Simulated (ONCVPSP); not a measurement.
**An ONCV potential for Nb, from input to tests**

Aim: build the potential from the settings below, then test how well it stands in for the atom: other configurations, scattering, ghost states and the plane-wave cutoff that it needs.

The numbers are computed with ONCVPSP 4.0.1 (PBE, scalar-relativistic, spin-unpolarised reference atom).

1 further run of the same task is left out (set aside as unsound or not needed).

### Step 1. Settings

Typed settings, in words:

| Property | Result |
| --- | --- |
| element | niobium (Nb, Z = 41) |
| type | optimised norm-conserving Vanderbilt (ONCV) |
| frozen core | [Ar] 3d10 |
| valence charge | 13 |
| reference configuration | 4s2 4p6 4d4 5s1 |
| partial waves | 4s+5s: rc 1.50 bohr, ncon 4, nbas 9, qcut 7 1/bohr, 2 projectors; 4p: rc 1.35 bohr, ncon 4, nbas 7, qcut 7.2 1/bohr, 1 projector; 4d: rc 2.65 bohr, ncon 5, nbas 10, qcut 4.7 1/bohr, 2 projectors, debl 1.7 Ha |
| local potential | polynomial inside 1.00 bohr (lpopt 1, dvloc0 0 Ha) |
| core correction | Teter function, fcfact 2, rcfact 1.25 |

### Step 2. Generation

File Nb.dat:

```
# ATOM AND REFERENCE CONFIGURATION
# atsym  z   nc   nv     iexc    psfile
  Nb 41.00    6    4        4      upf
#
#   n    l    f
    1    0    2.00
    2    0    2.00
    2    1    6.00
    3    0    2.00
    3    1    6.00
    3    2   10.00
    4    0    2.00
    4    1    6.00
    4    2    4.00
    5    0    1.00
#
# PSEUDOPOTENTIAL AND OPTIMIZATION
# lmax
    2
#
#   l,   rc,      ep,       ncon, nbas, qcut
    0    1.50    0.00    4    9    7.00
    1    1.35    0.00    4    7    7.20
    2    2.65    0.00    5   10    4.70
#
# LOCAL POTENTIAL
# lloc, lpopt,  rc(5),   dvloc0
    4    1    1.00    0.00
#
# VANDERBILT-KLEINMAN-BYLANDER PROJECTORs
# l, nproj, debl
    0    2    2.80
    1    1    1.50
    2    2    1.70
#
# MODEL CORE CHARGE
# icmod, fcfact, rcfact
    3    2.00    1.25
#
# LOG DERIVATIVE ANALYSIS
# epsh1, epsh2, depsh
   -4.00    5.00    0.02
#
# OUTPUT GRID
# rlmax, drl
    6.00    0.01
#
# TEST CONFIGURATIONS
# ncnf
    4
# nvcnf
#   n    l    f
    4
    4    0    2.00
    4    1    6.00
    4    2    4.00
    5    0    0.00
#
    4
    4    0    2.00
    4    1    6.00
    4    2    3.00
    5    0    0.00
#
    4
    4    0    2.00
    4    1    6.00
    4    2    2.00
    5    0    0.00
#
    4
    4    0    2.00
    4    1    6.00
    4    2    3.00
    5    0    1.00
#
```

Launch:

```
$ oncvpsp.x < Nb.dat > Nb.out
```

The output, Nb.out (without the consistency checks and plot data):

```text
ONCVPSP  (Optimized Norm-Conservinng Vanderbilt PSeudopotential)
scalar-relativistic version 4.0.1

#   n    l    f        energy (Ha)
    1    0    2.00    -6.9120290E+02
    2    0    2.00    -9.6681772E+01
    2    1    6.00    -8.6326918E+01
    3    0    2.00    -1.6131227E+01
    3    1    6.00    -1.2746200E+01
    3    2   10.00    -7.2135589E+00
    4    0    2.00    -2.1459372E+00
    4    1    6.00    -1.2686276E+00
    4    2    4.00    -1.1173118E-01
    5    0    1.00    -1.4633998E-01

Reference configufation results
  iterations    23
  all-electron total energy (Ha)   -3.81961209D+03

Begin loop to  construct optimized pseudo wave functions
and semi-local pseudopoentials for all angular momenta

Calculating optimized projector #   1

 for l=   0

    Fraction of norm inside rc  0.820606
    Optimizing pswf for qcut=   7.00 a_B^-1,  ecut=  24.52 Ha
    Residual kinetic energy error=  6.26D-05 Ha

    Energy error per electron        Cutoff
         Ha          eV             Ha
         0.01000     0.27211       15.81
         0.00100     0.02721       20.01
         0.00010     0.00272       23.74
         0.00001     0.00027       89.25

Calculating optimized projector #   2

 for l=   0

    Fraction of norm inside rc  0.036035
    Optimizing pswf for qcut=   7.00 a_B^-1,  ecut=  24.52 Ha
    Residual kinetic energy error=  1.61D-05 Ha

    Energy error per electron        Cutoff
         Ha          eV             Ha
         0.01000     0.27211       11.40
         0.00100     0.02721       17.40
         0.00010     0.00272       21.64
         0.00001     0.00027       26.96

Calculating optimized projector #   1

 for l=   1

    Fraction of norm inside rc  0.591050
    Optimizing pswf for qcut=   7.21 a_B^-1,  ecut=  26.00 Ha
    Residual kinetic energy error=  6.62D-04 Ha

    Energy error per electron        Cutoff
         Ha          eV             Ha
         0.01000     0.27211       16.79
         0.00100     0.02721       24.63
         0.00010     0.00272       67.53
         0.00001     0.00027       83.21

   Wellstate for l =  2  n =  6
     eigenvalue =   1.5883
     asymptotic potential =   2.0883
     half-point radius =  4.5443

Calculating optimized projector #   1

 for l=   2

    Fraction of norm inside rc  0.729740
    Optimizing pswf for qcut=   4.71 a_B^-1,  ecut=  11.08 Ha
    Residual kinetic energy error=  3.40D-04 Ha

    Energy error per electron        Cutoff
         Ha          eV             Ha
         0.01000     0.27211        8.12
         0.00100     0.02721       10.11
         0.00010     0.00272       22.97
         0.00001     0.00027       51.30

Calculating optimized projector #   2

 for l=   2

    Fraction of norm inside rc  0.265428
    Optimizing pswf for qcut=   4.71 a_B^-1,  ecut=  11.08 Ha
    Residual kinetic energy error=  3.46D-03 Ha

    Energy error per electron        Cutoff
         Ha          eV             Ha
         0.01000     0.27211        9.93
         0.00100     0.02721       15.73
         0.00010     0.00272       56.53
         0.00001     0.00027       66.24

Construct Vanderbilt / Kleinmman-Bylander projectors

B matrix Hermiticity error, ll=   0
   1   2    1.6150E-04

  Orthonormal projector coefficients  1.2722E+01  1.6721E+00

B matrix Hermiticity error, ll=   2
   1   2   -9.4767E-05

  Orthonormal projector coefficients  6.3803E+00 -1.3503E+00

Model core correction analysis
  based on d2Exc/dn_idn_j

d2excae - all-electron derivatives

   -3.405386D-02   -2.996048D-02   -1.363743D-02   -1.823545D-03
   -2.996070D-02   -2.822247D-02   -1.556319D-02   -2.385476D-03
   -1.363758D-02   -1.556326D-02   -1.779937D-02   -1.261313D-02
   -1.823287D-03   -2.384752D-03   -1.260954D-02   -2.752919D-02

d2excps - pseudofunction derivatives with no core correction

   -3.983421D-02   -3.373012D-02   -1.312692D-02   -2.396147D-03
   -3.373096D-02   -3.069959D-02   -1.545372D-02   -2.767277D-03
   -1.312708D-02   -1.545368D-02   -1.885876D-02   -1.258382D-02
   -2.396036D-03   -2.766616D-03   -1.258025D-02   -2.752569D-02

rms 2nd derivative error    2.100452E-03

rmatch, rhocmatch    0.7995    8.8773

Teter function model core charge with specified parameters

d2excps - pseudofunction derivatives with core correction

   -3.579485D-02   -3.125696D-02   -1.282537D-02   -2.049811D-03
   -3.125740D-02   -2.914833D-02   -1.526527D-02   -2.558456D-03
   -1.282546D-02   -1.526524D-02   -1.885885D-02   -1.255512D-02
   -2.049616D-03   -2.557774D-03   -1.255155D-02   -2.749610D-02

rms 2nd derivative error    7.921372E-04

Pseudoatom total energy  -56.452942

Diagnostic tests using Vanderbilt-Kleinman-Bylander pseudopotentials
  1 or more projectors used as specified by nproj input data

   l    rcore       rmatch      e in        delta e   norm test  slope test

   0   1.5073995   1.5531674  -2.1459372  -0.0000068   1.0001282   1.0001379
   0   1.5073995   1.5531674  -0.1463400   0.0000036   1.0000571   1.0000525

   1   1.3535201   1.3946159  -1.2686276  -0.0000165   0.9999974   1.0000259

   2   2.6609489   2.7417410  -0.1117312  -0.0000003   1.0000323   1.0000350
   2   2.6609489   2.7417410   1.5882688   0.0000148   1.0000722   1.0000722

 Testing for bound ghosts
   n   l    E NL Schr. Eq   E Basis Diag.   E Cutoff

   1   0       -2.145944       -2.145927    153.76
   2   0       -0.146336        0.013257    153.76

   2   1       -1.268644       -1.267657     84.07

   3   2       -0.111731       -0.110899     78.29

 Testing for highly-localized positive-energy ghosts
       l    <radius>/rc     E Basis Diag.   E Cutoff

       0        0.589219        6.712144    153.76  WARNING - GHOST(+)

       2        0.745077       12.349123     78.29  WARNING - GHOST(+)

Test configuration 0

   n   l     f        eae           eps        diff
   1   0  2.0000 -691.20290143
   2   0  2.0000  -96.68177154
   2   1  6.0000  -86.32691751
   3   0  2.0000  -16.13122659
   3   1  6.0000  -12.74619995
   3   2 10.0000   -7.21355889
   4   0  2.0000   -2.14593718   -2.14594401   -6.83D-06
   4   1  6.0000   -1.26862757   -1.26864406   -1.65D-05
   4   2  4.0000   -0.11173118   -0.11173145   -2.75D-07
   5   0  1.0000   -0.14633998   -0.14633635    3.63D-06

    Total energies and differences
      AE_ref= -3.81961209D+03  AE_tst= -3.81961209D+03  dif=  0.00D+00
      PS_ref= -5.64529419D+01  PS_tst= -5.64529419D+01  dif=  3.34D-13
      PSP excitation error= -3.34D-13

Test configuration 1

   n   l     f        eae           eps        diff
   1   0  2.0000 -691.43928562
   2   0  2.0000  -96.91438472
   2   1  6.0000  -86.55977926
   3   0  2.0000  -16.36471742
   3   1  6.0000  -12.97966768
   3   2 10.0000   -7.44673710
   4   0  2.0000   -2.38164956   -2.38288904   -1.24D-03
   4   1  6.0000   -1.50567377   -1.50640393   -7.30D-04
   4   2  4.0000   -0.34208150   -0.34246047   -3.79D-04

    Total energies and differences
      AE_ref= -3.81961209D+03  AE_tst= -3.81936817D+03  dif=  2.44D-01
      PS_ref= -5.64529419D+01  PS_tst= -5.62090486D+01  dif=  2.44D-01
      PSP excitation error=  2.86D-05

Test configuration 2

   n   l     f        eae           eps        diff
   1   0  2.0000 -691.85416461
   2   0  2.0000  -97.33380226
   2   1  6.0000  -86.97885088
   3   0  2.0000  -16.78199945
   3   1  6.0000  -13.39694346
   3   2 10.0000   -7.86443472
   4   0  2.0000   -2.78903468   -2.78820510    8.30D-04
   4   1  6.0000   -1.90630911   -1.90571025    5.99D-04
   4   2  3.0000   -0.70189529   -0.70104138    8.54D-04

    Total energies and differences
      AE_ref= -3.81961209D+03  AE_tst= -3.81885220D+03  dif=  7.60D-01
      PS_ref= -5.64529419D+01  PS_tst= -5.56930845D+01  dif=  7.60D-01
      PSP excitation error=  3.44D-05

Test configuration 3

psatom: WARNING lschvkbb convergence error n,l,iter=   3   2   4
ea(ii),et,emin,emax -1.224559E-01 -1.347015E-01 -1.347015E-01 -1.347015E-01
run_config: WARNING for fully non-local PS atom, stg. 1
 WARNING no output for configuration 4

Test configuration 4

   n   l     f        eae           eps        diff
   1   0  2.0000 -691.55185594
   2   0  2.0000  -97.03515258
   2   1  6.0000  -86.67996307
   3   0  2.0000  -16.48328084
   3   1  6.0000  -13.09826449
   3   2 10.0000   -7.56598737
   4   0  2.0000   -2.49192931   -2.48983947    2.09D-03
   4   1  6.0000   -1.60982637   -1.60843143    1.39D-03
   4   2  3.0000   -0.41900461   -0.41790571    1.10D-03
   5   0  1.0000   -0.38585554   -0.38609464   -2.39D-04

    Total energies and differences
      AE_ref= -3.81961209D+03  AE_tst= -3.81935419D+03  dif=  2.58D-01
      PS_ref= -5.64529419D+01  PS_tst= -5.61954389D+01  dif=  2.58D-01
      PSP excitation error=  3.98D-04
```

Wall time 4.3 s (1 thread, shared host).

Partial waves on a coarse radial grid (AE all-electron, PS pseudo):

```csv
r (bohr),4s AE,4s PS
0.132,0.3128,0.0663
0.265,-0.4522,0.1670
0.398,-0.4895,0.3181
0.530,-0.0043,0.5100
0.663,0.5152,0.7162
0.795,0.8683,0.8929
0.928,1.0427,1.0078
1.060,1.0755,1.0436
1.193,1.0179,1.0049
1.325,0.9126,0.9105
1.458,0.7877,0.7876
1.590,0.6630,0.6629
1.723,0.5467,0.5467
1.855,0.4451,0.4450
1.988,0.3578,0.3578
2.120,0.2857,0.2857
2.252,0.2266,0.2266
2.385,0.1785,0.1785
2.518,0.1400,0.1400
2.650,0.1096,0.1096
2.782,0.0856,0.0856
2.915,0.0665,0.0665
3.048,0.0516,0.0516
3.180,0.0400,0.0400
3.312,0.0310,0.0310
3.445,0.0239,0.0239
```

Densities times 4π (e/bohr³); a dash where the program caps the true core:

```csv
r (bohr),pseudo valence,true core,model core
0.132,0.7148,–,16.8
0.398,3.281,–,10.67
0.663,7.311,31.81,4.128
0.928,8.914,2.642,0.8631
1.193,6.627,0.2218,0.06971
1.458,3.639,0.01982,0.0002054
1.723,1.817,0.001877,0.0003193
1.988,0.8924,0.0001873,3.692e-07
2.252,0.472,1.958e-05,1.428e-05
2.518,0.278,2.069e-06,7.689e-08
2.782,0.178,2e-07,1.356e-06
3.048,0.1198,0,0
3.312,0.08356,0,0
```

### Step 3. Transferability, from the output's test configurations

1 test gave no usable energy difference (4s2 4p6 4d2 5s0).

Excitation and ionisation energies from 4s2 4p6 4d4 5s1, with the error of the potential.

```csv
valence configuration,charge,ΔE all-electron (eV),error AE − PS (meV)
4s2 4p6 4d4 5s0,+1,6.637,+0.8
4s2 4p6 4d3 5s0,+2,20.678,+0.9
4s2 4p6 4d3 5s1,+1,7.018,+11
```

### Step 4. Does it scatter like the atom?

Taken from the files of the generation run. The phase is arctan(r·R′/R) of the radial function R, unwrapped, with energies in Ha. A pole is an energy at which the radial function vanishes at the test radius. The pseudo phase is shifted by a multiple of π to meet the all-electron one at the reference energy. Levels narrower than the energy grid can be missing from the poles. The last column is the largest difference on the grid between −0.5 and +0.5 Ha.

| channel | radius (bohr) | reference (Ha) | poles AE | poles PS | window around the reference with phases within 0.05 rad (Ha) | largest difference near zero (rad) |
| --- | --- | --- | --- | --- | --- | --- |
| s | 1.53 | -0.15 | -0.86 | -0.86 | below 3.4 | 0.000 |
| p | 1.37 | -1.27 | 1.54 | 1.31 | below 2.4 | 0.008 |
| d | 2.69 | -0.11 | 0.17, 2.98 | 0.17, 3.04 | below 4.0 | 0.002 |

Phases (rad) along the scan:

```csv
E (Ha),p AE,p PS,s AE,s PS
-3.98,0.927,0.915,0.855,0.855
-3.50,0.758,0.742,0.476,0.476
-3.02,0.471,0.453,-0.302,-0.303
-2.54,0.007,-0.010,-0.981,-0.981
-2.06,-0.532,-0.539,-1.288,-1.288
-1.58,-0.922,-0.923,-1.441,-1.441
-1.10,-1.153,-1.153,-1.535,-1.535
-0.62,-1.294,-1.296,-1.602,-1.602
-0.14,-1.388,-1.392,-1.658,-1.658
0.34,-1.456,-1.464,-1.710,-1.710
0.82,-1.508,-1.520,-1.764,-1.764
1.30,-1.551,-1.570,-1.827,-1.827
1.78,-1.589,-1.617,-1.907,-1.908
2.26,-1.623,-1.666,-2.024,-2.027
2.74,-1.657,-1.724,-2.215,-2.224
3.22,-1.691,-1.803,-2.568,-2.599
3.70,-1.728,-1.934,-3.172,-3.245
4.18,-1.770,-2.226,-3.767,-3.846
4.66,-1.821,-3.092,-4.108,-4.175
```

### Step 5. Convergence and ghost test

From the same output: the cutoffs (Ha) at which the residual kinetic energy of the hardest occupied pseudo-wave falls to 1 and 0.1 mHa per electron are 25 Ha and 68 Ha.

The program's own ghost test: no bound ghost flagged; GHOST(+) flagged for s at 182.6 eV, d at 336.0 eV.

Cutoff (Ha) at which the first wave of each channel reaches a given error (Ha per electron):

```csv
error,s,p,d
1.0e-02,15.8,16.8,8.1
3.2e-03,18.1,21.1,9.1
1.0e-03,20.0,24.6,10.1
3.2e-04,21.9,38.2,11.9
1.0e-04,23.7,67.5,23.0
3.2e-05,35.1,76.7,46.1
1.0e-05,89.3,83.2,51.3
```

### Step 6. Outcome

| quantity | value |
| --- | --- |
| cutoffs for 1 and 0.1 mHa per electron, occupied waves | 25 Ha and 68 Ha |
| bound ghosts | none found |
| GHOST(+) flags | s at 183 eV, d at 336 eV |
| largest test error (AE − PS) | +11 meV, for 4s2 4p6 4d3 5s1 (1 test unsolved) |
| largest phase difference near zero energy, channels read | 0.008 rad |
| rms error of d²Exc/dn², without and with the model core | 2.10 and 0.79 mHa |

The worst unpolarised test, 4s2 4p6 4d3 5s1, is off by 11 meV on 7.0 eV; by total energies transferability rates as good where solved. Of the tests 1 gave no usable energy difference, which is a warning in itself. It counts as of middling hardness, with 25 Ha needed at the looser tolerance. The tighter tolerance needs 68 Ha, and converged work needs a cutoff nearer that. At the looser tolerance the 4p wave is the slowest; 4s needs 20 Ha. The program's ghost test flags no bound state. Near zero energy the phases of the channels with partial waves agree within 0.008 rad. The program also flags highly localised states, GHOST(+) (s, d). All of this concerns the isolated atom, not yet a solid.
